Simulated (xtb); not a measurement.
# CH3F2NSe (SMILES NC(F)(F)[SeH]) at GFN-FF

Aim: energy and forces of CH3F2NSe. 

The calculation is run with xtb 6.7.1 later snapshot.

3 further runs of the same task are left out: 3 set aside as unsound or not needed.

## (1) The molecule

The species is CH3F2NSe (8 atoms), meant as a singlet with charge 0. SMILES: `NC(F)(F)[SeH]`. The shape comes from GFN2-xTB, which is rough for such elements, and wasn't checked as a minimum. This is one conformer, not always the lowest.

Bond lengths: N1–C2 1.387 Å, C2–F3 1.344 Å, C2–F4 1.380 Å, C2–Se5 1.985 Å, N1–H6 1.011 Å, N1–H7 1.013 Å, Se5–H8 1.445 Å. Angles: N1–C2–F3 110.9°, N1–C2–F4 114.7°, N1–C2–Se5 110.0°, F3–C2–F4 104.0°, F3–C2–Se5 109.7°, F4–C2–Se5 107.3°, C2–N1–H6 112.3°, C2–N1–H7 113.3°, C2–Se5–H8 93.3°, H6–N1–H7 111.1°.

## (2) Energy and forces at GFN-FF

The input, xtb.inp:

```
$chrg 0
$spin 0
$end
```

The input, struc.xyz:

```xyz
8

N      0.35828000     1.15328000     0.36035000
C      0.19149000    -0.17795000     0.00857000
F      1.05649000    -0.96178000     0.67531000
F      0.44076000    -0.45875000    -1.31929000
Se    -1.66768000    -0.75481000     0.39464000
H     -0.20224000     1.77411000    -0.20791000
H      1.32848000     1.44582000     0.37300000
H     -1.50558000    -2.01993000    -0.28466000
```

Started as:

```sh
$ xtb --grad --input xtb.inp --gfnff -- struc.xyz > run.log 2> xtb.err
```

What it wrote:

```text
* xtb version 6.7.1
[...]
         ::                     SUMMARY                     ::
         :::::::::::::::::::::::::::::::::::::::::::::::::::::
         :: total energy              -0.926135535914 Eh    ::
         :: gradient norm              0.071630121183 Eh/a0 ::
         ::.................................................::
         :: bond energy               -0.927144413539 Eh    ::
         :: angle energy               0.005142396292 Eh    ::
         :: torsion energy             0.000612270396 Eh    ::
         :: repulsion energy           0.058165745791 Eh    ::
         :: electrostat energy        -0.059493463298 Eh    ::
         :: dispersion energy         -0.003035579994 Eh    ::
         :: HB energy                 -0.000000001452 Eh    ::
         :: XB energy                  0.000000000000 Eh    ::
         :: bonded atm energy         -0.000382490110 Eh    ::
         :: external energy            0.000000000000 Eh    ::
         :: add. restraining           0.000000000000 Eh    ::
         :: total charge               0.000000000000 e     ::
[...]
molecular dipole:
                 x           y           z       tot (Debye)
 q only:       -0.777       0.631       0.095       2.556
           -------------------------------------------------
          | TOTAL ENERGY               -0.926135535914 Eh   |
          | GRADIENT NORM               0.071630121183 Eh/α |
           -------------------------------------------------
########################################################################
[WARNING] Runtime exception occurred
-1- gfnff_setup: Could not read topology file.
########################################################################
[...]
```

Standard error:

```text
normal termination of xtb
```

Wall time 0.014 s (1 thread of Arm Neoverse V2, shared host).

## (3) Outcome

Level: GFN-FF.

```
                           quantity         value
     steric energy (arbitrary zero)   -0.92614 Eh
dipole moment (from atomic charges)        2.56 D
                  dispersion energy  -7.97 kJ/mol
           largest force on an atom    2.852 eV/Å
```

**Reading.** The largest force is 2.85 eV/Å: the shape isn't a stationary point for this species at this level.
